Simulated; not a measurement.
I need a surface slab of MgTl, space group Pm-3m. Use the Python package of the program (0.2.0). Level of theory: PBEsol, PAW, cutoff 450 eV, 5×5×1 k-points, Fermi-Dirac smearing of 0.15 eV.

The script reads `POSCAR`:
```text
MgTl
1.0
   3.62800000    0.00000000    0.00000000
   0.00000000    3.62800000    0.00000000
   0.00000000    0.00000000    3.62800000
Mg Tl
1 1
Direct
   0.00000000    0.00000000    0.00000000
   0.50000000    0.50000000    0.50000000
```

`run_slab.py`
```python
# -*- coding: utf-8 -*-
"""Slab calculation for MgTl."""

import dft as az
from ase.build import surface
from ase.io import read
import numpy as np

atoms = read("POSCAR", format="vasp")
# the plane is named in the basis of this cell
slab = surface(atoms, (0, 1, 0), 3, vacuum=7.0)
slab.pbc = True

print(slab.get_chemical_formula(), "area {:.3f} A^2, cell height {:.2f} A".format(np.linalg.norm(np.cross(slab.cell[0], slab.cell[1])), slab.cell[2, 2]))


def common(structure):
    return (
        az.Crystal.from_ase(structure).calculation()
        .functional(az.Functional.PBESOL)
        .occupations(az.OccupationsMethod.FERMI_DIRAC, width=150 * az.meV)
        .basis(450)
    )


calculation = common(slab).kpoints(5, 5, 1).electric_field(axis=3, dipole_correction=True).potential().forces()
out = calculation.run(threads=1)
summary = out.report

print(f"slab free energy {summary['free_energy_ev']:.4f} eV, Fermi level {summary['fermi_energy_ev']:.3f} eV")
for key, value in summary["work_function"].items():
    if isinstance(value, float):
        print(f"{key:34s} {value:12.5f}")

print("z (A) and force along z (eV/A)")
for site, force in sorted(zip(out.lattice.sites, summary["forces_ev_ang"]), key=lambda pair: pair[0].position_ang[2]):
    print(f"{site.symbol:3s} {site.position_ang[2]:8.3f} {force[2]:9.4f}")
```

```console
$ python run_slab.py
Mg3Tl3 area 13.162 A^2, cell height 23.07 A
RunWarning: efield: at this solve's end the planar-averaged density reaches 1.39e-5 e/Å³ inside the ramp window [0.9067, 0.0933] (bound 1e-5 e/Å³); the window's nearer edge stands 4.85 Å from this solve's nearest atom along the axis. Its work functions, free energy, forces, stress, dipole, levels and responses can be off, and this figure does not tell by how much. A short vacuum, a low `basis.ecutwfc` or `basis.ecutrho_ratio` and negative occupations (`scf.occupations.method`) can put density there. See the manual's quickstart, § The vacuum guard
RunWarning: The output density's exchange-correlation potential varies sharply where the density is thin. Do not read a vacuum level from v_tot or v_xc, or from such a field of the output density. On a cell that repeats whose density bears no net charge and no dipole along the vacuum's axis use v_es (v_loc + v_h of the components); under efield.dipole_correction with no amplitude use v_es + v_field, which holds any external_charges[].barrier, or the levels of the report's work_function block, [...]
slab free energy -39622.6259 eV, Fermi level 2.461 eV
ramp_position                           0.95000
ramp_width                              0.10000
amplitude_v_ang                         0.00000
dipole_field_v_ang                     -0.01526
dipole_moment_e_ang                    -0.02561
phi_plus_ev                             3.91136
phi_minus_ev                            3.55914
vacuum_level_plus_ev                    6.37271
vacuum_level_minus_ev                   6.02049
flatness_plus_ev_ang                    0.00060
flatness_minus_ev_ang                   0.00161
ramp_density_extremum_e_ang3            0.00001
ramp_density_minimum_e_ang3            -0.00000
ramp_density_bound_e_ang3               0.00001
ramp_density_effective_e_ang3           0.00001
plane_spacing_ang                       0.14419
z (A) and force along z (eV/A)
Mg     7.000    0.0375
Tl     8.814   -0.2130
Mg    10.628    0.1612
Tl    12.442   -0.0791
Mg    14.256   -0.0662
Tl    16.070    0.1596
```
(Warnings from the package without file and line, shortened.)

What to keep in mind:
- Total energies depend on the potentials; only differences at equal settings carry meaning. A total without «per atom» is that of the cell as typed.
- The density doesn't vanish in the vacuum (a short gap or a low cutoff), which blurs the vacuum level.
- For a metal this k-point mesh is coarse: on a finer one energies can move by several to tens of meV an atom and pressures by half a GPa or more, differences at one mesh by less.
- Only differences from the Fermi energy are physical; the zero of the scale is a convention.
- The smearing is wide enough that free energy and stress hold a thermal part of the electrons.
- Spin-orbit coupling, which matters for elements this heavy, is left out.
- The structure is a deposited one; some such entries were measured under pressure or heat, so a shift against it needn't be the functional's error alone.
- The slab is thin and cut from the structure as given; a cut can leave two unlike or polar faces, and the surface energy is then their mean. Miller indices refer to the vectors of the cell as typed, and the lattice isn't relaxed for this functional, so relaxation and surface energy can hold strain.
- Finished in 8.8 s on 1 thread of Arm Neoverse V2, on a shared host, peak memory 0.57 GiB.

(A comment or docstring line of the script was reworded after the run, the code is as it ran; lines on the test bed's own set-up are left out of the output.)
